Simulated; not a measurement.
# 3 H2O + 3 CS2 in a periodic box: molecular dynamics

Aim: see how the packed molecules move, order and perhaps react. The start is relaxed first. Runs: 300 steps of 0.5 fs under a Langevin thermostat at 350 K; 200 steps of 1.5 fs under a Nosé-Hoover thermostat at 350 K. The molecules were packed at random to 1.503 g/cm³.

All numbers below are computed with an electronic-structure code (DFT LDA, plane waves, PAW, scalar-relativistic, no spin polarisation).

### 1 The system as given

The cell holds 18 atoms (C3H6O3S6): a = 6.782 Å, b = 6.782 Å, c = 6.782 Å, α = 90.00°, β = 90.00°, γ = 90.00°.

The coordinates stand in the first input below.

### 2 Preparing the start

The input, input.yaml:

```yaml
accuracy: low
crystal:
  lattice:
    - [6.782423, 0.0, 0.0]
    - [0.0, 6.782423, 0.0]
    - [0.0, 0.0, 6.782423]
  atoms:
    - { symbol: O, position: [0.2723495, 0.9394887, 0.7448271] }
    - { symbol: H, position: [0.2168776, 1.056341, 0.684315] }
    - { symbol: H, position: [0.2608008, 0.8393851, 0.6436381] }
    - { symbol: O, position: [0.2581313, 0.4147518, 0.2205109] }
    - { symbol: H, position: [0.3052908, 0.4818356, 0.1035962] }
    - { symbol: H, position: [0.239493, 0.2797809, 0.1777465] }
    - { symbol: O, position: [0.5549273, 0.608288, 0.9205226] }
    - { symbol: H, position: [0.6430286, 0.7099977, 0.8727039] }
    - { symbol: H, position: [0.6257915, 0.4867897, 0.8958297] }
    - { symbol: S, position: [0.7497925, 0.1020366, 1.2027108] }
    - { symbol: C, position: [0.7560124, 0.1151574, 0.9729983] }
    - { symbol: S, position: [0.7622323, 0.1282782, 0.7432858] }
    - { symbol: S, position: [-0.0006387, 0.617333, 0.4609539] }
    - { symbol: C, position: [0.1550412, 0.7573005, 0.36529] }
    - { symbol: S, position: [0.310721, 0.897268, 0.2696262] }
    - { symbol: S, position: [0.3487975, 0.4093405, 0.5933969] }
    - { symbol: C, position: [0.4888155, 0.5882728, 0.5565616] }
    - { symbol: S, position: [0.6288335, 0.7672052, 0.5197262] }
basis:
  ecutwfc: 420.0
kpoints:
  mp_grid: { grid: [1, 1, 1] }
hamiltonian:
  xc: lda
scf:
  occupations: { method: fermi_dirac, width: 0.05 }
  lower_state_search: "off"
relax:
  f_tol: 0.3
  max_steps: 15
  adjacent_minimum: "off"
```

Run with:

```
$ dft run input.yaml --threads 1 --pin off --max-ram 3072MiB --backend cpu --events-out ev --progress --plain --runs-dir out
```

Log, shortened:

```text
Warning: RAYON_NUM_THREADS=1 ignored (pool sized by the plan → 1); use --threads N
[...]
Pseudopotentials: kind: paw
Pseudopotential: O, paw, valence charge 6, recommended cutoff 420 eV (normal), O.paw
Pseudopotential: H, paw, valence charge 1, recommended cutoff 420 eV (normal), H.paw
Pseudopotential: S, paw, valence charge 6, recommended cutoff 420 eV (normal), S.paw
Pseudopotential: C, paw, valence charge 4, recommended cutoff 420 eV (normal), C.paw
Functional definition: SPW92
[...]
Crystal: 18 atoms, lattice volume = 312.000 Å³
Basis set: ecut = 420 eV, 6043 PW (Γ)
Bands: 54, of which v1, the nominal top of the filled ones, is band 36 counted from 1 (35 counted from 0)
Symmetry: 1 space group operations
Space group: P1 (ITA 1), of the structure as read, at distance tolerance 6.8e-5 Å
k-points: 1
[...]
SCF iter   1: F=—  HF=-7698.649031 eV  |F-HF|=—  |Δ(HF+E_count)|=         —  Δρ=8.30e-3  dr2=2.96e-1  ethr=1.77e-3  ⟨swp⟩=7.0  Hψ=259  notcnv=0  defer=2
[...]
relax step   1: F+E_penalty+E_count = -7698.55736594 eV  Δ(F+E_penalty+E_count) = +0.000e0 eV  max|allowed force component| = 1.452e0 eV/Å  Δτ_max = 0.0000 Å  (6 SCF iters, dr2 threshold 1.00e-4 eV, accepted)
[...]
relax step   5: F+E_penalty+E_count = -7700.88757299 eV  Δ(F+E_penalty+E_count) = -4.170e-1 eV  max|allowed force component| = 8.838e-1 eV/Å  Δτ_max = 0.1948 Å  (6 SCF iters, dr2 threshold 1.00e-4 eV, accepted)
[...]
relax step   6: F+E_penalty+E_count = -7701.19697391 eV  Δ(F+E_penalty+E_count) = -3.094e-1 eV  max|allowed force component| = 5.299e-1 eV/Å  Δτ_max = 0.1966 Å  (6 SCF iters, dr2 threshold 1.00e-4 eV, accepted)
```

### 3 More of the same log: start relaxed

Output, continued:

```text
preconditioner: auto → Resta (q_TF=auto, 2.137 Å⁻¹)  ε∞=3.2  [insulator: Δε(μ)=2.915 eV  Ē_g=11.639 eV  σ=0.050 eV  W_gap=1.00  n_scr=56 (ndim 8)  ℏωp=17.3 eV  f_vac=0.108  D(μ)=0.00/eV (n_scr^D=0)  ε∞_Penn≈3.2]
relax step   7: F+E_penalty+E_count = -7701.40154837 eV  Δ(F+E_penalty+E_count) = -2.046e-1 eV  max|allowed force component| = 4.595e-1 eV/Å  Δτ_max = 0.1938 Å  (6 SCF iters, dr2 threshold 1.00e-4 eV, accepted)
preconditioner: auto → Resta (q_TF=auto, 2.137 Å⁻¹)  ε∞=3.2  [insulator: Δε(μ)=2.993 eV  Ē_g=11.651 eV  σ=0.050 eV  W_gap=1.00  n_scr=56 (ndim 8)  ℏωp=17.3 eV  f_vac=0.103  D(μ)=0.00/eV (n_scr^D=0)  ε∞_Penn≈3.2]
relax step   8: F+E_penalty+E_count = -7701.55050793 eV  Δ(F+E_penalty+E_count) = -1.490e-1 eV  max|allowed force component| = 4.286e-1 eV/Å  Δτ_max = 0.1950 Å  (10 SCF iters, accepted)
preconditioner: auto → Resta (q_TF=auto, 2.137 Å⁻¹)  ε∞=3.2  [insulator: Δε(μ)=3.060 eV  Ē_g=11.659 eV  σ=0.050 eV  W_gap=1.00  n_scr=56 (ndim 8)  ℏωp=17.3 eV  f_vac=0.099  D(μ)=0.00/eV (n_scr^D=0)  ε∞_Penn≈3.2]
relax step   9: F+E_penalty+E_count = -7701.67652126 eV  Δ(F+E_penalty+E_count) = -1.260e-1 eV  max|allowed force component| = 3.695e-1 eV/Å  Δτ_max = 0.1950 Å  (7 SCF iters, dr2 threshold 1.00e-4 eV, accepted)
preconditioner: auto → Resta (q_TF=auto, 2.137 Å⁻¹)  ε∞=3.2  [insulator: Δε(μ)=3.146 eV  Ē_g=11.645 eV  σ=0.050 eV  W_gap=1.00  n_scr=56 (ndim 8)  ℏωp=17.3 eV  f_vac=0.098  D(μ)=0.00/eV (n_scr^D=0)  ε∞_Penn≈3.2]
relax step  10: F+E_penalty+E_count = -7701.76149536 eV  Δ(F+E_penalty+E_count) = -8.497e-2 eV  max|allowed force component| = 3.734e-1 eV/Å  Δτ_max = 0.1951 Å  (6 SCF iters, dr2 threshold 1.00e-4 eV, accepted)
preconditioner: auto → Resta (q_TF=auto, 2.137 Å⁻¹)  ε∞=3.2  [insulator: Δε(μ)=3.083 eV  Ē_g=11.634 eV  σ=0.050 eV  W_gap=1.00  n_scr=56 (ndim 8)  ℏωp=17.3 eV  f_vac=0.100  D(μ)=0.00/eV (n_scr^D=0)  ε∞_Penn≈3.2]
relax step  11: F+E_penalty+E_count = -7701.81428649 eV  Δ(F+E_penalty+E_count) = -5.279e-2 eV  max|allowed force component| = 3.822e-1 eV/Å  Δτ_max = 0.1954 Å  (6 SCF iters, dr2 threshold 1.00e-4 eV, accepted)
preconditioner: auto → Resta (q_TF=auto, 2.137 Å⁻¹)  ε∞=3.2  [insulator: Δε(μ)=3.013 eV  Ē_g=11.635 eV  σ=0.050 eV  W_gap=1.00  n_scr=56 (ndim 8)  ℏωp=17.3 eV  f_vac=0.106  D(μ)=0.00/eV (n_scr^D=0)  ε∞_Penn≈3.2]
relax step  12: F+E_penalty+E_count = -7701.84767001 eV  Δ(F+E_penalty+E_count) = -3.338e-2 eV  max|allowed force component| = 2.307e-1 eV/Å  Δτ_max = 0.1942 Å  (6 SCF iters, dr2 threshold 1.00e-4 eV, accepted)
preconditioner: auto → Resta (q_TF=auto, 2.137 Å⁻¹)  ε∞=3.2  [insulator: Δε(μ)=3.027 eV  Ē_g=11.628 eV  σ=0.050 eV  W_gap=1.00  n_scr=56 (ndim 8)  ℏωp=17.3 eV  f_vac=0.104  D(μ)=0.00/eV (n_scr^D=0)  ε∞_Penn≈3.2]
relax step  13: F+E_penalty+E_count = -7701.84767425 eV  Δ(F+E_penalty+E_count) = -4.240e-6 eV  max|allowed force component| = 2.320e-1 eV/Å  Δτ_max = 0.0000 Å  (5 SCF iters, accepted)
preconditioner: auto → Resta (q_TF=auto, 2.137 Å⁻¹)  ε∞=3.2  [insulator: Δε(μ)=2.972 eV  Ē_g=11.619 eV  σ=0.050 eV  W_gap=1.00  n_scr=56 (ndim 8)  ℏωp=17.3 eV  f_vac=0.106  D(μ)=0.00/eV (n_scr^D=0)  ε∞_Penn≈3.2]
relax step  14: F+E_penalty+E_count = -7701.88389246 eV  Δ(F+E_penalty+E_count) = -3.622e-2 eV  max|allowed force component| = 3.834e-1 eV/Å  Δτ_max = 0.1970 Å  (9 SCF iters, accepted)
preconditioner: auto → Resta (q_TF=auto, 2.137 Å⁻¹)  ε∞=3.2  [insulator: Δε(μ)=2.985 eV  Ē_g=11.617 eV  σ=0.050 eV  W_gap=1.00  n_scr=56 (ndim 8)  ℏωp=17.3 eV  f_vac=0.109  D(μ)=0.00/eV (n_scr^D=0)  ε∞_Penn≈3.2]
relax step  15: F+E_penalty+E_count = -7701.90480259 eV  Δ(F+E_penalty+E_count) = -2.091e-2 eV  max|allowed force component| = 2.941e-1 eV/Å  Δτ_max = 0.1240 Å  (6 SCF iters, dr2 threshold 1.00e-4 eV, accepted)
preconditioner: auto → Resta (q_TF=auto, 2.137 Å⁻¹)  ε∞=3.2  [insulator: Δε(μ)=2.989 eV  Ē_g=11.616 eV  σ=0.050 eV  W_gap=1.00  n_scr=56 (ndim 8)  ℏωp=17.3 eV  f_vac=0.108  D(μ)=0.00/eV (n_scr^D=0)  ε∞_Penn≈3.2]
relax step  16: F+E_penalty+E_count = -7701.90481120 eV  Δ(F+E_penalty+E_count) = -8.609e-6 eV  max|allowed force component| = 2.909e-1 eV/Å  Δτ_max = 0.0000 Å  (5 SCF iters, accepted)
Free energy (F): -7701.904811 eV
Harris-Foulkes:  -7701.904811 eV  (|F-HF|=2.56e-9)
Internal energy: -7701.904811 eV  (E = F + TS)
[...]
E sigma→0 (E₀):  -7701.904811 eV
Fermi energy:    1.470791 eV
--- Per-component energies (eV) ---
  E_band       = -466.289881
  E_kinetic    = 1494.732491
  E_local      = -3675.471368  (includes V_loc(G=0)·N_el)
  E_nonlocal   = 426.968165
  E_hartree    = 1244.219761
  E_xc         = -973.233464
  E_vxc        = -1029.726512  (∫ρ·V_xc dr)
  E_paw        = -4133.840863  (= ΣΔE_a)
  E_vpaw       = -171.232304  (= ΣTr[D̂ρ^β])
  E_aug_tail   = 0.000654  (compensation charges beyond the density's cutoff)
  E_ewald      = -2086.678633
  E_core_change = 1.398447  (= ΣΔE_core)
  E_smearing   = -0.000000  (= −TS)
  E_closure    = -0.000000  (closes the sum)
  Σ components = -7701.904811   (vs F -7701.904811, Δ=0.00e0)
--- Forces (eV/Å), atoms counted from 1 ---
  atom   1  O     -0.14722068     0.06204879    -0.13399089
  atom   2  H      0.08982325    -0.19715984     0.19406277
  atom   3  H      0.04494639     0.12879584    -0.02440942
  atom   4  O      0.06646431    -0.09149752    -0.05123877
  atom   5  H      0.00240280     0.00623115     0.01827408
  atom   6  H     -0.05114223     0.09370385     0.01196689
  atom   7  O      0.15266648    -0.13686378    -0.11820646
  atom   8  H      0.03092892    -0.07455219     0.04082676
  atom   9  H     -0.18965429     0.21733162     0.08325074
  atom  10  S      0.03002279     0.03755146    -0.16938443
  atom  11  C     -0.01284833    -0.01753195     0.06453920
  atom  12  S     -0.02301807     0.00055508     0.07817090
  atom  13  S      0.03358415    -0.00016093    -0.24873062
  atom  14  C      0.02978612     0.18419813     0.07326210
  atom  15  S     -0.06189487    -0.23031157     0.20255189
  atom  16  S      0.06903502     0.29090291     0.07325434
  atom  17  C     -0.00516764    -0.08597497     0.00601515
  atom  18  S     -0.05875574    -0.18729653    -0.10025702
  max |Σ_I F_I| component: 4.28e-5 eV/Å
--- Relaxed structure (16 steps of the walk, 16 accepted, 0 SCFs on fresh bases) ---
  F+E_penalty+E_count = -7701.90481120 eV   max|allowed force component| = 2.909e-1 eV/Å
  atoms:
    - { symbol: O, position: [0.2834429984650122, 1.0113007586496316, 0.8460620536012603] }
    - { symbol: H, position: [0.21418828372061985, 1.087569823201832, 0.743685987395464] }
    - { symbol: H, position: [0.2155214852282012, 0.883066749617697, 0.8460829581886737] }
    - { symbol: O, position: [0.22275932012589925, 0.3695379328667289, 0.030249997772684757] }
    - { symbol: H, position: [0.34412849777957505, 0.4477187949327582, 0.006373796964120838] }
    - { symbol: H, position: [0.2564900696962656, 0.2323712707438416, -0.005516547742407444] }
    - { symbol: O, position: [0.5627610801876687, 0.5892943290340383, 0.9728693402152533] }
    - { symbol: H, position: [0.5566793990206156, 0.690630964333539, 0.868165819510694] }
    - { symbol: H, position: [0.662154395377133, 0.4950480884366057, 0.9237038498059013] }
    - { symbol: S, position: [0.7287955528553975, 0.047364667458859956, 1.1575481850904503] }
    - { symbol: C, position: [0.7793454141926556, 0.12646499687749477, 0.9490599753483966] }
    - { symbol: S, position: [0.8323671762307407, 0.20935435926051593, 0.7408059852245774] }
    - { symbol: S, position: [0.052686216393652396, 0.606801786822616, 0.6818249705414828] }
    - { symbol: C, position: [0.08509698146676216, 0.7164442575902997, 0.48137293167320233] }
    - { symbol: S, position: [0.12128610475729583, 0.8342695896890482, 0.2883155261406197] }
    - { symbol: S, position: [0.49853679793048633, 0.4134510600176681, 0.3830783254655034] }
    - { symbol: C, position: [0.5564478215110426, 0.6159240743956798, 0.4712292424582867] }
    - { symbol: S, position: [0.6036100050609763, 0.8222371960711445, 0.5633273023458347] }
```

Wall time 23 s (1 thread of Arm Neoverse V1, shared host); peak memory 0.34 GiB.

Relaxation path:

| step | energy from step 1 (eV/cell) | largest force component (eV/Å) |
| --- | --- | --- |
| 1 | 0.0000 | 1.4516 |
| 2 | -0.9296 | 0.7879 |
| 3 | -1.4921 | 1.2272 |
| 4 | -1.9132 | 0.9821 |
| 5 | -2.3302 | 0.8838 |
| 6 | -2.6396 | 0.5299 |
| 7 | -2.8442 | 0.4595 |
| 8 | -2.9931 | 0.4286 |
| 9 | -3.1192 | 0.3695 |
| 10 | -3.2041 | 0.3734 |
| 11 | -3.2569 | 0.3822 |
| 12 | -3.2903 | 0.2307 |
| 13 | -3.2903 | 0.2320 |
| 14 | -3.3265 | 0.3834 |
| 15 | -3.3474 | 0.2941 |
| 16 | -3.3474 | 0.2909 |

Step 1 is the start. Steps 13, 16 solve the same geometry again.

Largest move: S16, 1.75 Å.

### 4 Run 1

300 steps of 0.5 fs under a Langevin thermostat at 350 K, from the relaxed start.

The input, input.yaml:

```yaml
accuracy: low
crystal:
  lattice:
    - [6.782423, 0.0, 0.0]
    - [0.0, 6.782423, 0.0]
    - [0.0, 0.0, 6.782423]
  atoms:
    - { symbol: O, position: [0.283443, 1.01130076, 0.84606205] }
    - { symbol: H, position: [0.21418828, 1.08756982, 0.74368599] }
    - { symbol: H, position: [0.21552149, 0.88306675, 0.84608296] }
    - { symbol: O, position: [0.22275932, 0.36953793, 0.03025] }
    - { symbol: H, position: [0.3441285, 0.44771879, 0.0063738] }
    - { symbol: H, position: [0.25649007, 0.23237127, -0.00551655] }
    - { symbol: O, position: [0.56276108, 0.58929433, 0.97286934] }
    - { symbol: H, position: [0.5566794, 0.69063096, 0.86816582] }
    - { symbol: H, position: [0.6621544, 0.49504809, 0.92370385] }
    - { symbol: S, position: [0.72879555, 0.04736467, 1.15754819] }
    - { symbol: C, position: [0.77934541, 0.126465, 0.94905998] }
    - { symbol: S, position: [0.83236718, 0.20935436, 0.74080599] }
    - { symbol: S, position: [0.05268622, 0.60680179, 0.68182497] }
    - { symbol: C, position: [0.08509698, 0.71644426, 0.48137293] }
    - { symbol: S, position: [0.1212861, 0.83426959, 0.28831553] }
    - { symbol: S, position: [0.4985368, 0.41345106, 0.38307833] }
    - { symbol: C, position: [0.55644782, 0.61592407, 0.47122924] }
    - { symbol: S, position: [0.60361001, 0.8222372, 0.5633273] }
basis:
  ecutwfc: 420.0
kpoints:
  mp_grid: { grid: [1, 1, 1] }
hamiltonian:
  xc: lda
scf:
  occupations: { method: fermi_dirac, width: 0.05 }
  lower_state_search: "off"
md:
  timestep: 0.5
  n_steps: 300
  ensemble: nvt_langevin
  temperature: 350.0
  initial_velocities: maxwell_boltzmann
  seed: 83381
  friction: 0.02
```

Run with:

```
$ dft run input.yaml --threads 1 --pin off --max-ram 3072MiB --backend cpu --events-out ev --progress --plain --runs-dir out
```

Log, shortened:

```text
Warning: md: disabling space-group detection — thermal motion breaks the input geometry's symmetry, so no spatial operation reduces the k-mesh or symmetrises the density; time reversal is kept, so that k and −k are solved as one point where they differ and the mesh holds both, and exact [...]
Warning: RAYON_NUM_THREADS=1 ignored (pool sized by the plan → 1); use --threads N
[...]
[... 3 set-up lines as earlier in the session ...]
[...]
md step     3: t =     1.50 fs  T =   315.4 K  F+E_penalty+E_count = -7701.86543809 eV  E_kin = 0.733742 eV  (8 SCF iters)
[...]
md step     6: t =     3.00 fs  T =   259.2 K  F+E_penalty+E_count = -7701.79919611 eV  E_kin = 0.603102 eV  (6 SCF iters)
[...]
md step     9: t =     4.50 fs  T =   268.2 K  F+E_penalty+E_count = -7701.77692890 eV  E_kin = 0.623902 eV  (6 SCF iters)
[...]
md step    11: t =     5.50 fs  T =   257.1 K  F+E_penalty+E_count = -7701.74956615 eV  E_kin = 0.598303 eV  (6 SCF iters)
md step    12: t =     6.00 fs  T =   290.4 K  F+E_penalty+E_count = -7701.72861409 eV  E_kin = 0.675709 eV  (6 SCF iters)
```

### 5 More of the same log: dynamics from the start

Output, continued, shortened:

```text
md step    13: t =     6.50 fs  T =   270.4 K  F+E_penalty+E_count = -7701.70749585 eV  E_kin = 0.629156 eV  (6 SCF iters)
[...]
md step    29: t =    14.50 fs  T =   154.3 K  F+E_penalty+E_count = -7701.55640370 eV  E_kin = 0.358924 eV  (5 SCF iters)
[...]
md step    45: t =    22.50 fs  T =   188.7 K  F+E_penalty+E_count = -7701.50069262 eV  E_kin = 0.439071 eV  (6 SCF iters)
[...]
  atom   3  H      0.39234543    -0.60488139     0.33723056
  atom   4  O      2.00822483    -1.23756700    -0.25985476
  atom   5  H     -0.88484693    -0.54542908    -0.21717113
  atom   6  H     -0.84609903     1.44892460     0.48869480
  atom   7  O     -0.54360694    -1.63556800     0.25371725
  atom   8  H      0.00312721     0.25157938    -1.23179557
[...]
--- MD trajectory: 300 steps, t = 0.0 → 150.0 fs ---
  final state: T = 289.0 K   F+E_penalty+E_count = -7701.28500852 eV   E_kin = 0.672468 eV
```

Run time: 5 min. Hardware: 1 thread of Arm Neoverse V1, shared host; peak memory 0.35 GiB.

(Continued in part 2 of 3.)
